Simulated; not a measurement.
# SiH2Pt2 (element-swapped structure): how the settings move a single-point run, part 2 of 2

How sensitive is a single-point run of SiH2Pt2 (element-swapped structure) to its settings? A reference run comes first, then four runs with altered input.

Reference level DFT PBE, plane waves, PAW, scalar-relativistic, no spin polarisation. Earlier steps stand in the parts before.

## (6) Variant: dr2_threshold 1.0e-09, hubbard.sites [{species: Pt, l: d, u_eff: 6.0}], hubbard.double_counting fll

File input.yaml:

```yaml
crystal:
  lattice:
    - [4.0722, 2.456468, 0.0]
    - [4.0722, -2.456468, 0.0]
    - [1.091824, 0.0, -6.060821]
  atoms:
    - { symbol: Si, position: [0.5665, 0.4335, 0.75] }
    - { symbol: Si, position: [0.4335, 0.5665, 0.25] }
    - { symbol: Pt, position: [0.7246, 0.9826, 0.1404] }
    - { symbol: Pt, position: [0.0174, 0.2754, 0.3596] }
    - { symbol: Pt, position: [0.2754, 0.0174, 0.8596] }
    - { symbol: Pt, position: [0.9826, 0.7246, 0.6404] }
    - { symbol: H, position: [0.77281, 0.49057, 0.99005] }
    - { symbol: H, position: [0.50943, 0.22719, 0.50995] }
    - { symbol: H, position: [0.22719, 0.50943, 0.00995] }
    - { symbol: H, position: [0.49057, 0.77281, 0.49005] }
  symmetry: { tolerance: 0.0003 }
kpoints:
  mp_grid: { grid: [4, 4, 3], shift: [0, 0, 0] }
magnetization:
  spin_polarized: false
scf:
  occupations: { method: fermi_dirac }
  convergence: { dr2_threshold: 1.0e-09 }
hamiltonian:
  pseudopotentials: { kind: paw }
  xc: pbe
  hubbard: { sites: [{ species: Pt, l: d, u_eff: 6.0 }], double_counting: fll }
basis:
  ecutwfc: 420
output:
  forces: true
  stress: true
  eigenvalues: true
```

On the command line:

```
> dft run input.yaml --threads 1 --pin off --max-ram 2560MiB --backend cpu --events-out ev --progress --plain --runs-dir out
```

What it wrote:

```text
Warning: RAYON_NUM_THREADS=1 ignored (pool sized by the plan → 1); use --threads N
Si: projections on atomic orbitals take those of the free atom [Ne] 3s2 3p2, of charge +0.00 (hamiltonian.pseudopotentials.projection_atoms); the dataset's partial waves leave at most 6.1e-8 of an orbital's norm unspanned inside its sphere
Pt: projections on atomic orbitals take those of the free atom [Kr 4d10 4f14] 5s2 5p6 5d9 6s1, of charge +0.00 (hamiltonian.pseudopotentials.projection_atoms); the dataset's partial waves leave at most 9.1e-5 of an orbital's norm unspanned inside its sphere
H: projections on atomic orbitals take those of the free atom 1s1, of charge +0.00 (hamiltonian.pseudopotentials.projection_atoms); the dataset's partial waves leave at most 1.2e-11 of an orbital's norm unspanned inside its sphere
Engine: dft, x86_64-unknown-linux-gnu
Pseudopotentials: kind: paw
Pseudopotential: Si, paw, valence charge 4, recommended cutoff 420 eV (normal), Si.paw
Pseudopotential: Pt, paw, valence charge 18, recommended cutoff 420 eV (normal), Pt.paw
Pseudopotential: H, paw, valence charge 1, recommended cutoff 420 eV (normal), H.paw
Functional definition: PBE
  parameter kappa = 0.804
  parameter beta = 0.06672455060314922
  exchange = pbe_x(kappa = kappa, mu = beta*pi^2/3)
  correlation = pbe_c(beta = beta)
Crystal: 10 atoms, lattice volume = 121.256 Å³
Basis set: ecut = 420 eV, 2351 PW (Γ), exchange–correlation on 64×64×90 points (8 copies of the dense FFT grid, shifted against one another)
Bands: 52, of which v1, the nominal top of the filled ones, is band 42 counted from 1 (41 counted from 0)
Symmetry: 4 space group operations
Space group: C2/c (ITA 15), of the structure as read, at distance tolerance 1.5e-3 Å
k-points: 17 of 48
Non-local potential: Si, projectors of the file, l = 0: 2, l = 1: 2, l = 2: 2
Non-local potential: Pt, projectors of the file, l = 0: 3, l = 1: 2, l = 2: 2, l = 3: 1
Non-local potential: H, projectors of the file, l = 0: 2, l = 1: 1
PAW form: soft (Blöchl's): semilocal exchange-correlation on the pseudo side does not see the compensation charge
PAW one-centre angular grid: Si, 110 points (default); XC on 64 Gauss nodes
PAW one-centre angular grid: Pt, 590 points (default); XC on 64 Gauss nodes
PAW one-centre angular grid: H, 110 points (default); XC on 64 Gauss nodes
Initial density: superposition of atomic densities (chi_scale 0.1, normalization cell, long waves of neutral atoms under a Hubbard term (reshape's long-wave potential 0.00 eV rms, cloud 2.47 Å wide))
Initial wavefunctions: pseudopotential atomic-orbital guess
Functional: x = pbe(κ = 0.804, μ = 0.2195149727645171), c = pbe(β = 0.06672455060314922)
iter 1 solved again at ethr=1.70e-3 eV; its pass at ethr=3.10e-3 eV (dr2=1.43e0 eV) is discarded
SCF iter   1: F=—  HF=-51413.363389 eV  |F-HF|=—  |Δ(HF+E_count)|=         —  Δρ=3.23e-2  dr2=1.45e0  ethr=1.70e-3  ⟨swp⟩=1.2  Hψ=4127  notcnv=0
preconditioner: auto → Kerker (q_TF=auto, 2.566 Å⁻¹)  [metal: Δε(μ)=0.054 eV  Ē_g=7.470 eV  σ=0.100 eV  W_gap=0.13  n_scr=30 (ndim 8)  ℏωp=24.3 eV  f_vac=0.000  D(μ)=2.43/eV (n_scr^D=18)]
SCF iter   2: F=—  HF=-51413.180073 eV  |F-HF|=—  |Δ(HF+E_count)|=   1.83e-1  Δρ=1.60e-2  dr2=3.46e-1  ethr=1.70e-3  ⟨swp⟩=2.5  Hψ=1234  notcnv=0
SCF iter   3: F=—  HF=-51413.149593 eV  |F-HF|=—  |Δ(HF+E_count)|=   3.05e-2  Δρ=4.70e-3  dr2=3.41e-2  ethr=4.12e-4  ⟨swp⟩=2.8  Hψ=1586  notcnv=0  defer=25
SCF iter   4: F=—  HF=-51413.139501 eV  |F-HF|=—  |Δ(HF+E_count)|=   1.01e-2  Δρ=1.10e-3  dr2=1.82e-3  ethr=4.05e-5  ⟨swp⟩=2.0  Hψ=1294  notcnv=0  defer=25
SCF iter   5: F=—  HF=-51413.139109 eV  |F-HF|=—  |Δ(HF+E_count)|=   3.92e-4  Δρ=2.18e-4  dr2=7.97e-5  ethr=2.17e-6  ⟨swp⟩=2.0  Hψ=1300  notcnv=0  defer=25
SCF iter   6: F=—  HF=-51413.139109 eV  |F-HF|=—  |Δ(HF+E_count)|=   1.27e-7  Δρ=4.94e-5  dr2=4.18e-6  ethr=9.48e-8  ⟨swp⟩=2.0  Hψ=1266  notcnv=0  defer=25
SCF iter   7: F=—  HF=-51413.139114 eV  |F-HF|=—  |Δ(HF+E_count)|=   5.31e-6  Δρ=1.20e-5  dr2=1.78e-7  ethr=4.97e-9  ⟨swp⟩=2.1  Hψ=1274  notcnv=0  defer=25
SCF iter   8: F=—  HF=-51413.139114 eV  |F-HF|=—  |Δ(HF+E_count)|=   1.67e-8  Δρ=2.51e-6  dr2=5.50e-9  ethr=2.12e-10  ⟨swp⟩=2.1  Hψ=1292  notcnv=0  defer=25
SCF iter   9: F=-51413.139114 eV  HF=-51413.139114 eV  |F-HF|=9.46e-11  |Δ(HF+E_count)|=   1.03e-9  Δρ=5.26e-7  dr2=3.33e-10  ethr=1.19e-12  ⟨swp⟩=8.8  Hψ=3264  notcnv=0
SCF 1 converged in 9 iterations: F = -51413.139114 eV  dr2 = 3.33e-10
SCF converged after 9 iterations
Free energy (F): -51413.139114 eV
Harris-Foulkes:  -51413.139114 eV  (|F-HF|=9.46e-11)
Internal energy: -51413.059636 eV  (E = F + TS)
E sigma→0 (E₀):  -51413.099375 eV
Entropy (-TS):   -0.079479 eV (-7.948 meV/atom)
Fermi energy:    13.016519 eV
--- Per-component energies (eV) ---
  E_band       = -1095.786368
  E_kinetic    = 2685.642138
  E_local      = -9011.357174  (includes V_loc(G=0)·N_el)
  E_nonlocal   = 863.746501
  E_hartree    = 3483.991805
  E_xc         = -1184.741147
  E_vxc        = -1339.790795  (∫ρ·V_xc dr)
  E_hubbard    = 7.217817  (on-site DFT+U / exact-exchange correction)
  E_vhub       = -97.800386  (the Hubbard potential's part of the band-sum identity)
  E_paw        = -38846.542732  (= ΣΔE_a)
  E_vpaw       = -1164.206815  (= ΣTr[D̂ρ^β])
  E_aug_tail   = -0.002707  (compensation charges beyond the density's cutoff)
  E_ewald      = -9411.014136
  E_smearing   = -0.079479  (= −TS)
  E_closure    = -0.000000  (closes the sum)
  Σ components = -51413.139114   (vs F -51413.139114, Δ=0.00e0)
--- Forces (eV/Å), atoms counted from 1 ---
  atom   1  Si     0.00000000     0.01552498    -0.00000000
  atom   2  Si    -0.00000000    -0.01552498     0.00000000
  atom   3  Pt    -0.04498681    -0.10521840    -0.03966564
  atom   4  Pt     0.04498681    -0.10521840     0.03966564
  atom   5  Pt     0.04498681     0.10521840     0.03966564
  atom   6  Pt    -0.04498681     0.10521840    -0.03966564
  atom   7  H     -0.30631093    -0.09903186     0.07757815
  atom   8  H      0.30631093    -0.09903186    -0.07757815
  atom   9  H      0.30631093     0.09903186    -0.07757815
  atom  10  H     -0.30631093     0.09903186     0.07757815
  max |Σ_I F_I| component: 1.39e-17 eV/Å
--- Stress (GPa, compression-positive) ---
      -19.176036       0.000000      -0.608332
        0.000000     -14.752482      -0.000000
       -0.608332      -0.000000     -15.168283
  P = ⅓ Tr σ = -16.3656 GPa (-163.656 kbar)
--- Band table (eV; the first three rows and the last of 17) ---
  k-point 0: bands = ["-82.8454", "-82.8408", "-82.8403", "-82.8371", "-37.2918", "-37.2809", "-37.2693", "-37.2556", "-37.1883", "-37.1871", "-37.1382", "-37.1280", "-37.1179", "-37.1132", "-37.1067", "-37.0638", "1.7718", "5.0239", "5.1429", "6.1299", "6.6377", "7.4456", "7.8598", "8.1047", "8.2920", "8.4274", "8.4699", "8.8495", "9.0540", "9.0957", "9.3555", "9.9972", "10.0254", "10.1408", "10.4156", "10.5667", "10.8984", "11.3885", "11.4416", "12.6958", "13.0069", "13.1847", "14.4175", "14.7422", "14.7561", "15.3319", "15.6400", "16.3028", "16.7869", "17.2272", "17.4007", "18.1770"]
  k-point 1: bands = ["-82.8448", "-82.8431", "-82.8380", "-82.8371", "-37.2897", "-37.2843", "-37.2658", "-37.2589", "-37.1886", "-37.1878", "-37.1372", "-37.1315", "-37.1127", "-37.1084", "-37.1004", "-37.0752", "2.1992", "3.3905", "6.2257", "6.4203", "6.7627", "7.2702", "7.9452", "8.0113", "8.2822", "8.4646", "8.5667", "8.7253", "8.9678", "9.1063", "9.5207", "9.8417", "10.1413", "10.1634", "10.6214", "10.7061", "10.7984", "11.0448", "12.1937", "12.9206", "12.9266", "13.1104", "13.4995", "13.9676", "15.0794", "15.2437", "15.5941", "16.4900", "16.6802", "17.1244", "17.7363", "18.1268"]
  k-point 2: bands = ["-82.8450", "-82.8421", "-82.8410", "-82.8381", "-37.2915", "-37.2842", "-37.2646", "-37.2545", "-37.1923", "-37.1875", "-37.1530", "-37.1279", "-37.1118", "-37.1034", "-37.0994", "-37.0686", "2.1374", "5.0741", "5.2627", "6.0501", "6.7601", "7.6518", "7.7841", "8.1512", "8.3385", "8.4280", "8.5910", "8.8070", "9.0563", "9.1433", "9.4081", "9.6166", "9.8529", "10.0326", "10.2837", "10.6052", "10.7250", "10.9654", "11.3217", "11.5406", "11.7449", "13.1235", "13.9040", "14.3310", "14.6846", "15.2080", "15.9963", "16.5999", "17.4016", "18.1648", "18.2524", "19.5055"]
  k-point 16: bands = ["-82.8445", "-82.8431", "-82.8419", "-82.8407", "-37.2913", "-37.2909", "-37.2514", "-37.2487", "-37.2030", "-37.1861", "-37.1599", "-37.1507", "-37.0958", "-37.0949", "-37.0855", "-37.0749", "3.0238", "3.9447", "5.7530", "6.0474", "7.4752", "7.7745", "7.8377", "8.0154", "8.2118", "8.3488", "8.4581", "8.9221", "9.1200", "9.2881", "9.3352", "9.4558", "9.5757", "9.5822", "10.2401", "10.3869", "10.7910", "11.0102", "11.0881", "11.2412", "11.8241", "12.1454", "12.8879", "14.1652", "14.3949", "15.3035", "16.0546", "16.9971", "18.6420", "18.6831", "19.2245", "19.5539"]
Occupation matrices written to <dir>
```

Run time: 13 s. Hardware: 1 thread of AMD EPYC 7R43 (Zen 3), shared host; peak memory 0.52 GiB.

Changing the convergence setting and Hubbard U moves the energy by +862.8 meV/atom, and the pressure goes from -19.5 to -16.4 GPa and the largest force goes from 0.25 to 0.33 eV/Å. The U term adds an energy of its own, so the shift says nothing about which run is better. Cost: 9 SCF cycles against 6, 13 s against 6.4 s.

## (7) Side by side

This closing draws on all 2 parts.

| run | ending | energy change | pressure (GPa) | gap (eV) | force (eV/Å) | cycles | time |
| --- | --- | --- | --- | --- | --- | --- | --- |
| reference | converged | 0 | -19.5 | 0.00 | 0.25 | 6 | 6.4 s |
| 1: chi_scale 0.1, dispersion d3bj | converged | -374.8 meV/atom (offset of the dispersion model) | -22.8 | 0.00 | 0.33 | 8 | 9.9 s |
| 2: occupations.method cold, occupations.width 0.15, hubbard.sites [{species: Pt, l: d, u_eff: 3.0}], hubbard.double_counting amf | converged | -3.3 meV/atom (σ→0) (U changed: no physical gain or loss) | -19.6 | 0.00 | 0.28 | 8 | 8.9 s |
| 3: mp_grid.grid [6, 6, 4], mp_grid.shift [0.5, 0.5, 0.5], hubbard.sites [{species: Pt, l: d, u_eff: 3.0}], hubbard.double_counting fll | converged | +468.3 meV/atom (U changed: no physical gain or loss) | -18.3 | 0.00 | 0.21 | 8 | 21 s |
| 4: dr2_threshold 1.0e-09, hubbard.sites [{species: Pt, l: d, u_eff: 6.0}], hubbard.double_counting fll | converged | +862.8 meV/atom (U changed: no physical gain or loss) | -16.4 | 0.00 | 0.33 | 9 | 13 s |

Residual by cycle in the longest SCF loop of each run; runs are numbered as in the table. The quantity is the density residual dr2, in eV.

```csv
cycle,reference,run 1,run 2,run 3,run 4
1,0.0209,14.2,14.1,4.76,1.45
2,0.00543,3.73,0.44,0.438,0.346
3,3.3e-4,0.0897,0.134,0.0763,0.0341
4,1.5e-5,7.7e-4,0.00286,0.00214,0.00182
5,7.1e-7,9.7e-5,2.3e-4,7.4e-5,8.0e-5
6,1.8e-8,2.8e-6,1.2e-5,9.7e-6,4.2e-6
7,-,1.6e-7,9.8e-7,3.6e-7,1.8e-7
8,-,8.1e-9,3.1e-8,1.6e-8,5.5e-9
9,-,-,-,-,3.3e-10
```

A changed U is a change of model: its shifts are not errors of convergence. Of the variants the dearest is «mp_grid.grid [6, 6, 4], mp_grid.shift [0.5, 0.5, 0.5], hubbard.sites [{species: Pt, l: d, u_eff: 3.0}], hubbard.double_counting fll» (21 s), the cheapest «occupations.method cold, occupations.width 0.15, hubbard.sites [{species: Pt, l: d, u_eff: 3.0}], hubbard.double_counting amf» (8.9 s), on a shared host. The structure is not at rest: the sound run finds -20 GPa, so these are no properties of the relaxed crystal. 

The reference is no final answer either: it is run without spin, though an odd electron count or open d shells could carry moments; its mesh is coarse for a cell with so small a gap or none; the structure is made up and not relaxed.
